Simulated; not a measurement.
# Be2Ag: a trial structure relaxed, part 2 of 2

Aim: relax Be2Ag from this start, random cell with space group Cmcm (No. 63), and see where it ends.

DFT PBE, scalar-relativistic, plane waves, PAW.

## 3. Coarse relaxation

Contents of input.yaml:

```yaml
crystal:
  lattice:
    - [3.3668642166, -1.9391872959, 0.0]
    - [3.3668642166, 1.9391872959, 0.0]
    - [0.0, 0.0, 5.2902907054]
  atoms:
    - { symbol: Be, position: [0.3334459334, 0.3334459334, 0.5] }
    - { symbol: Be, position: [0.6665540666, 0.6665540666, 0.5] }
    - { symbol: Be, position: [0.3334459334, 0.3334459334, 0.0] }
    - { symbol: Be, position: [0.6665540666, 0.6665540666, 0.0] }
    - { symbol: Ag, position: [0.9910684813, 0.0089315187, 0.75] }
    - { symbol: Ag, position: [0.0089315187, 0.9910684813, 0.25] }
basis:
  ecutwfc: 420
kpoints:
  mp_grid: { grid: [6, 6, 4] }
hamiltonian:
  xc: pbe
scf:
  occupations: { method: gaussian, width: 0.1 }
  lower_state_search: "off"
output:
  forces: true
  stress: true
  eigenvalues: true
relax:
  adjacent_minimum: "off"
  f_tol: 0.04
  max_steps: 70
  cell: { stress_tol: 0.4 }
```

On the command line:

```
> dft run input.yaml --threads 1 --pin off --max-ram 2560MiB --backend cpu --events-out ev --progress --plain --runs-dir out
```

Output:

```text
Warning: RAYON_NUM_THREADS=1 ignored (pool sized by the plan → 1); use --threads N
Engine: dft, aarch64-unknown-linux-gnu
Pseudopotentials: kind: paw
Pseudopotential: Be, paw, valence charge 2, recommended cutoff 420 eV (normal), Be.paw
Pseudopotential: Ag, paw, valence charge 19, recommended cutoff 420 eV (normal), Ag.paw
Functional definition: PBE
  parameter kappa = 0.804
  parameter beta = 0.06672455060314922
  exchange = pbe_x(kappa = kappa, mu = beta*pi^2/3)
  correlation = pbe_c(beta = beta)
Crystal: 6 atoms, lattice volume = 69.080 Å³
Basis set: ecut = 420 eV, 1361 PW (Γ), exchange–correlation on 54×54×72 points (8 copies of the dense FFT grid, shifted against one another)
Bands: 29, of which v1, the nominal top of the filled ones, is band 23 counted from 1 (22 counted from 0)
Symmetry: 8 space group operations
Space group: Cmcm (ITA 63), of the structure as read, at distance tolerance 4.1e-5 Å
k-points: 39 of 144
Non-local potential: Be, projectors of the file, l = 0: 2, l = 1: 2, l = 2: 1
Non-local potential: Ag, projectors of the file, l = 0: 3, l = 1: 2, l = 2: 2, l = 3: 1
PAW form: soft (Blöchl's): semilocal exchange-correlation on the pseudo side does not see the compensation charge
PAW one-centre angular grid: Be, 110 points (default); XC on 64 Gauss nodes
PAW one-centre angular grid: Ag, 590 points (default); XC on 64 Gauss nodes
Initial density: superposition of atomic densities (neutral atoms: chi_scale 0, normalization atom), corrected by the library's trained network
Initial wavefunctions: pseudopotential atomic-orbital guess
Functional: x = pbe(κ = 0.804, μ = 0.2195149727645171), c = pbe(β = 0.06672455060314922)
SCF iter   1: F=—  HF=-15550.644922 eV  |F-HF|=—  |Δ(HF+E_count)|=         —  Δρ=2.49e-3  dr2=4.40e-3  ethr=1.77e-3  ⟨swp⟩=6.4  Hψ=5028  notcnv=0  defer=3
preconditioner: auto → Kerker (q_TF=auto, 2.550 Å⁻¹)  [metal: Δε(μ)=0.060 eV  Ē_g=8.930 eV  σ=0.100 eV  W_gap=0.31  n_scr=22 (ndim 8)  ℏωp=24.5 eV  f_vac=0.000  D(μ)=2.52/eV (n_scr^D=22)]
SCF iter   2: F=—  HF=-15550.644589 eV  |F-HF|=—  |Δ(HF+E_count)|=   3.32e-4  Δρ=1.57e-3  dr2=1.59e-3  ethr=9.56e-6  ⟨swp⟩=1.6  Hψ=1516  notcnv=0
SCF iter   3: F=—  HF=-15550.644250 eV  |F-HF|=—  |Δ(HF+E_count)|=   3.39e-4  Δρ=5.61e-4  dr2=2.80e-4  ethr=3.47e-6  ⟨swp⟩=2.8  Hψ=1901  notcnv=0
SCF iter   4: F=—  HF=-15550.644181 eV  |F-HF|=—  |Δ(HF+E_count)|=   6.92e-5  Δρ=1.34e-4  dr2=1.25e-5  ethr=6.09e-7  ⟨swp⟩=2.5  Hψ=1678  notcnv=0
SCF iter   5: F=—  HF=-15550.644288 eV  |F-HF|=—  |Δ(HF+E_count)|=   1.07e-4  Δρ=3.77e-5  dr2=1.00e-6  ethr=2.71e-8  ⟨swp⟩=2.0  Hψ=1632  notcnv=0
SCF iter   6: F=-15550.644288 eV  HF=-15550.644288 eV  |F-HF|=4.50e-8  |Δ(HF+E_count)|=   1.48e-7  Δρ=9.53e-6  dr2=6.30e-8  ethr=2.17e-10  ⟨swp⟩=5.6  Hψ=4907  notcnv=0
SCF 1 converged in 6 iterations: F = -15550.644288 eV  dr2 = 6.30e-8
relax step   1: F+E_penalty+E_count = -15550.64428756 eV  Δ(F+E_penalty+E_count) = +0.000e0 eV  max|allowed force component| = 1.832e-2 eV/Å  Δτ_max = 0.0000 Å  P = +0.007 GPa  Ω = 69.080 Å³  (6 SCF iters, dr2 threshold 1.00e-7 eV, accepted)
Initial density: handed on by an earlier stage of this run
Initial wavefunctions: pseudopotential atomic-orbital guess (no wavefunctions were taken with the density)
iter 1 solved again at ethr=2.23e-8 eV; its pass at ethr=3.10e-3 eV (dr2=1.03e-5 eV) is discarded
SCF iter   1: F=—  HF=-15550.644165 eV  |F-HF|=—  |Δ(HF+E_count)|=         —  Δρ=9.42e-6  dr2=6.53e-8  ethr=2.23e-8  ⟨swp⟩=3.0  Hψ=7753  notcnv=0
preconditioner: auto → Kerker (q_TF=auto, 2.550 Å⁻¹)  [metal: Δε(μ)=0.057 eV  Ē_g=8.909 eV  σ=0.100 eV  W_gap=0.30  n_scr=22 (ndim 8)  ℏωp=24.5 eV  f_vac=0.000  D(μ)=2.54/eV (n_scr^D=22)]
SCF iter   2: F=—  HF=-15550.644288 eV  |F-HF|=—  |Δ(HF+E_count)|=   1.23e-4  Δρ=3.75e-6  dr2=7.46e-9  ethr=1.42e-10  ⟨swp⟩=2.0  Hψ=1714  notcnv=0
SCF iter   3: F=-15550.644288 eV  HF=-15550.644288 eV  |F-HF|=3.58e-10  |Δ(HF+E_count)|=  1.29e-10  Δρ=2.08e-6  dr2=2.40e-9  ethr=8.35e-12  ⟨swp⟩=4.5  Hψ=3865  notcnv=0
SCF 2 converged in 3 iterations: F = -15550.644288 eV  dr2 = 2.40e-9
relax step   2: F+E_penalty+E_count = -15550.64428759 eV  Δ(F+E_penalty+E_count) = -3.305e-8 eV  max|allowed force component| = 1.833e-2 eV/Å  Δτ_max = 0.0000 Å  P = +0.008 GPa  Ω = 69.080 Å³  stress off target by 2.54e-1 GPa  SCF on the basis re-selected at this cell (its energy is not comparable with the rows above)  (3 SCF iters)
basis re-selected at this cell: Δ(F+E_penalty+E_count) = -3.305e-8 eV, ΔP = +0.000 GPa vs the last step (what re-selecting the basis moved, of the pressure what is left beyond the Pulay correction that the steps carried, after the strain that the cell walked since its last selection, with what the two solves' SCF thresholds leave and, on support functions, any second-order correction that the steps lacked; it is no measure of the basis error at this ecutwfc). This SCF's stress stands 2.54e-1 GPa from its target on what of the cell is left free (relax.cell.stress_tol is 4.00e-1 GPa) and its largest allowed force component is 1.83e-2 eV/Å (relax.f_tol is 4.00e-2 eV/Å): within both
SCF converged after 3 iterations
Free energy (F): -15550.644288 eV
Harris-Foulkes:  -15550.644288 eV  (|F-HF|=3.58e-10)
Internal energy: -15550.631587 eV  (E = F + TS)
E sigma→0 (E₀):  -15550.637937 eV
Entropy (-TS):   -0.012701 eV (-2.117 meV/atom)
Fermi energy:    12.836875 eV
--- Per-component energies (eV) ---
  E_band       = -627.010797
  E_kinetic    = 1127.557481
  E_local      = -6133.807262  (includes V_loc(G=0)·N_el)
  E_nonlocal   = 171.487663
  E_hartree    = 2789.219517
  E_xc         = -448.053095
  E_vxc        = -552.365570  (∫ρ·V_xc dr)
  E_paw        = -8035.866771  (= ΣΔE_a)
  E_vpaw       = -818.323911  (= ΣTr[D̂ρ^β])
  E_aug_tail   = 0.000655  (compensation charges beyond the density's cutoff)
  E_ewald      = -5021.169775
  E_smearing   = -0.012701  (= −TS)
  E_closure    = 0.000000  (closes the sum)
  Σ components = -15550.644288   (vs F -15550.644288, Δ=0.00e0)
--- Forces (eV/Å), atoms counted from 1 ---
  atom   1  Be    -0.00695997    -0.00000000    -0.00000000
  atom   2  Be     0.00695997    -0.00000000     0.00000000
  atom   3  Be    -0.00695997    -0.00000000    -0.00000000
  atom   4  Be     0.00695997    -0.00000000     0.00000000
  atom   5  Ag    -0.00000000    -0.01833312     0.00000000
  atom   6  Ag     0.00000000     0.01833312    -0.00000000
  max |Σ_I F_I| component: 9.02e-17 eV/Å
--- Stress (GPa, compression-positive) ---
       -0.109486      -0.000000       0.000000
       -0.000000       0.253809       0.000000
        0.000000       0.000000      -0.120836
  P = ⅓ Tr σ = 0.0078 GPa (0.078 kbar)
--- Band table (eV; the first three rows and the last of 39) ---
  k-point 0: bands = ["-80.5827", "-80.5629", "-44.1620", "-44.0186", "-44.0164", "-43.9970", "-43.9946", "-43.9341", "2.8162", "5.5917", "5.9633", "6.0906", "6.0911", "6.2380", "6.2447", "7.1626", "7.1637", "8.0055", "8.0384", "8.0514", "10.8677", "14.7756", "14.7797", "14.8552", "14.8748", "14.9512", "14.9698", "16.8187", "16.9039"]
  k-point 1: bands = ["-80.5798", "-80.5658", "-44.1290", "-44.0154", "-44.0132", "-44.0003", "-43.9978", "-43.9677", "3.1429", "5.2301", "5.8862", "6.3039", "6.3089", "6.3737", "6.3773", "7.0101", "7.0124", "7.5970", "7.6651", "7.6998", "11.9989", "14.8002", "14.8056", "14.9173", "14.9324", "15.5496", "15.5641", "16.8336", "16.8945"]
  k-point 2: bands = ["-80.5728", "-80.5728", "-44.0490", "-44.0490", "-44.0076", "-44.0076", "-44.0055", "-44.0055", "4.0356", "4.0356", "6.6549", "6.6549", "6.6694", "6.6694", "6.6848", "6.6848", "6.9271", "6.9271", "6.9561", "6.9561", "14.5254", "14.5254", "14.8593", "14.8593", "14.8688", "14.8688", "16.8648", "16.8648", "17.2500"]
  k-point 38: bands = ["-80.5727", "-80.5727", "-44.0488", "-44.0488", "-44.0083", "-44.0083", "-44.0080", "-44.0080", "5.6257", "5.6257", "5.7666", "5.7666", "6.5653", "6.5653", "6.8861", "6.8861", "7.3605", "7.3605", "8.2941", "8.2941", "8.6652", "8.6652", "12.4771", "12.4771", "16.3956", "16.3956", "17.0297", "17.0297", "17.8669"]
--- Relaxed structure (1 steps of the walk, 1 accepted, 1 SCFs on fresh bases) ---
  F+E_penalty+E_count = -15550.64428759 eV   max|allowed force component| = 1.833e-2 eV/Å   (the final SCF, on the basis selected at the relaxed cell)
  cell:  # Å, volume = 69.0804 Å³
    - [3.3668642166, -1.9391872959, 0.0]
    - [3.3668642166, 1.9391872959, 0.0]
    - [0.0, 0.0, 5.2902907054]
  atoms:
    - { symbol: Be, position: [0.33344593339999995, 0.33344593339999995, 0.5] }
    - { symbol: Be, position: [0.6665540665999999, 0.6665540665999999, 0.5] }
    - { symbol: Be, position: [0.33344593339999995, 0.33344593339999995, 0.0] }
    - { symbol: Be, position: [0.6665540665999999, 0.6665540665999999, 0.0] }
    - { symbol: Ag, position: [0.9910684812999999, 0.00893151870000003, 0.75] }
    - { symbol: Ag, position: [0.00893151870000003, 0.9910684812999999, 0.25] }
```

Run time: 7.3 s. Hardware: 1 thread of Arm Neoverse V2, shared host; peak memory 0.36 GiB.

Step by step:

```
step  E - E(step 1) (eV/cell)  largest force component (eV/Å)  pressure (GPa)  volume (Å³)
   1                   0.0000                          0.0183            0.01        69.08
   2                   0.0000                          0.0183            0.01        69.08
```

Step 1 is the start. Step 2 repeats the geometry before it on a plane-wave basis chosen anew for that cell, so its energy need not be comparable with the rows above.

Lengths and angles in the start's conventional setting:

|  | before | after | change |
| --- | --- | --- | --- |
| a (Å) | 6.734 | 6.734 | 0.0 % |
| b (Å) | 3.878 | 3.878 | 0.0 % |
| c (Å) | 5.290 | 5.290 | 0.0 % |
| volume (Å³/atom) | 11.51 | 11.51 | 0.0 % |
| shortest distance (Å) | 2.241 | 2.241 | 0.0 % |
| space group (0.01 Å) | Cmcm | Cmcm | same |

The run keeps the 8 symmetry operations of the start, so it could not have lowered the symmetry.

## 4. Full relaxation

Contents of input.yaml:

```yaml
crystal:
  lattice:
    - [3.3668642166, -1.9391872959, 0.0]
    - [3.3668642166, 1.9391872959, 0.0]
    - [0.0, 0.0, 5.2902907054]
  atoms:
    - { symbol: Be, position: [0.3334459334, 0.3334459334, 0.0] }
    - { symbol: Be, position: [0.6665540666, 0.6665540666, 0.0] }
    - { symbol: Be, position: [0.3334459334, 0.3334459334, 0.5] }
    - { symbol: Be, position: [0.6665540666, 0.6665540666, 0.5] }
    - { symbol: Ag, position: [0.9910684813, 0.0089315187, 0.25] }
    - { symbol: Ag, position: [0.0089315187, 0.9910684813, 0.75] }
basis:
  ecutwfc: 420
kpoints:
  mp_grid: { grid: [12, 12, 8] }
hamiltonian:
  xc: pbe
scf:
  occupations: { method: gaussian, width: 0.1 }
output:
  forces: true
  stress: true
  eigenvalues: true
relax:
  adjacent_minimum: "off"
  f_tol: 0.01
  max_steps: 80
  cell: { stress_tol: 0.05 }
```

On the command line:

```
> dft run input.yaml --threads 1 --pin off --max-ram 2560MiB --backend cpu --events-out ev --progress --plain --runs-dir out
```

Output (excerpt; [...] marks lines left out):

```text
Warning: RAYON_NUM_THREADS=1 ignored (pool sized by the plan → 1); use --threads N
[...]
[... 4 set-up lines as earlier in the session ...]
[...]
Crystal: 6 atoms, lattice volume = 69.080 Å³
Basis set: ecut = 420 eV, 1361 PW (Γ), exchange–correlation on 54×54×72 points (8 copies of the dense FFT grid, shifted against one another)
Bands: 29, of which v1, the nominal top of the filled ones, is band 23 counted from 1 (22 counted from 0)
[... 2 set-up lines as earlier in the session ...]
k-points: 215 of 1152
[...]
SCF iter   1: F=—  HF=-15550.673626 eV  |F-HF|=—  |Δ(HF+E_count)|=         —  Δρ=2.59e-3  dr2=4.30e-3  ethr=1.77e-3  ⟨swp⟩=6.1  Hψ=27421  notcnv=0  defer=10
[...]
  P = ⅓ Tr σ = -0.0083 GPa (-0.083 kbar)
--- Band table (eV; the first three rows and the last of 215) ---
[...]
--- Relaxed structure (3 steps of the walk, 3 accepted, 1 SCFs on fresh bases) ---
  F+E_penalty+E_count = -15550.67471193 eV   max|allowed force component| = 1.110e-3 eV/Å   (the final SCF, on the basis selected at the relaxed cell)
  cell:  # Å, volume = 69.0190 Å³
    - [3.368517365670894, -1.94565851791306, -6.542603391465624e-34]
    - [3.368517365670894, 1.94565851791306, -7.680366789855978e-34]
    - [-1.1174143373891569e-33, -1.5519643574849402e-34, 5.265422824615332]
  atoms:
    - { symbol: Be, position: [0.33329099127021444, 0.33329099127021444, -9.480466845402233e-36] }
    - { symbol: Be, position: [0.6667090087297854, 0.6667090087297854, 2.237390175514924e-35] }
    - { symbol: Be, position: [0.33329099127021444, 0.33329099127021444, 0.5] }
    - { symbol: Be, position: [0.6667090087297854, 0.6667090087297854, 0.5] }
    - { symbol: Ag, position: [0.9911614480324484, 0.008838551967551567, 0.25] }
    - { symbol: Ag, position: [0.008838551967551567, 0.9911614480324484, 0.75] }
```

Run time: 72 s. Hardware: 1 thread of Arm Neoverse V2, shared host; peak memory 0.57 GiB.

Relaxation path:

```
step  E - E(step 1) (eV/cell)  largest force component (eV/Å)  pressure (GPa)  volume (Å³)
   1                   0.0000                          0.0073           -0.21        69.08
   2                  -0.0014                          0.0024            0.27        68.89
   3                  -0.0017                          0.0012           -0.01        69.02
   4                  -0.0017                          0.0011           -0.01        69.02
```

Step 1 is the start. Step 4 repeats the geometry before it on a plane-wave basis chosen anew for that cell, so its energy need not be comparable with the rows above.

Lengths and angles in the start's conventional setting:

|  | before | after | change |
| --- | --- | --- | --- |
| a (Å) | 6.734 | 6.737 | 0.0 % |
| b (Å) | 3.878 | 3.891 | +0.3 % |
| c (Å) | 5.290 | 5.265 | -0.5 % |
| volume (Å³/atom) | 11.51 | 11.50 | -0.1 % |
| shortest distance (Å) | 2.241 | 2.246 | +0.2 % |
| space group (0.01 Å) | Cmcm | Cmcm | same |

Forces and stress were held to the start's 8 operations: a distortion of lower symmetry was not tested.

## 5. Results

The summary covers parts 1 to 2. Changes of volume or cell count from the first structure of part 1.

Formation energies count from the elements, computed with the same settings in runs not shown here.

| quantity | value |
| --- | --- |
| cell (conventional) | a = 6.737 Å, b = 3.891 Å, c = 5.265 Å, α = 90.00°, β = 90.00°, γ = 90.00° |
| space group | Cmcm (No. 63) |
| volume | 11.50 Å³/atom |
| gap on the mesh | none (metal) |
| formation energy from the elements | +0.249 eV/atom |

**Reading.** The space group stayed Cmcm, and from the first guess the volume went from 12.77 to 11.50 Å³/atom. The formation energy of +0.25 eV/atom is positive, so the elements lie lower than this structure; another structure of the compound can lie lower.
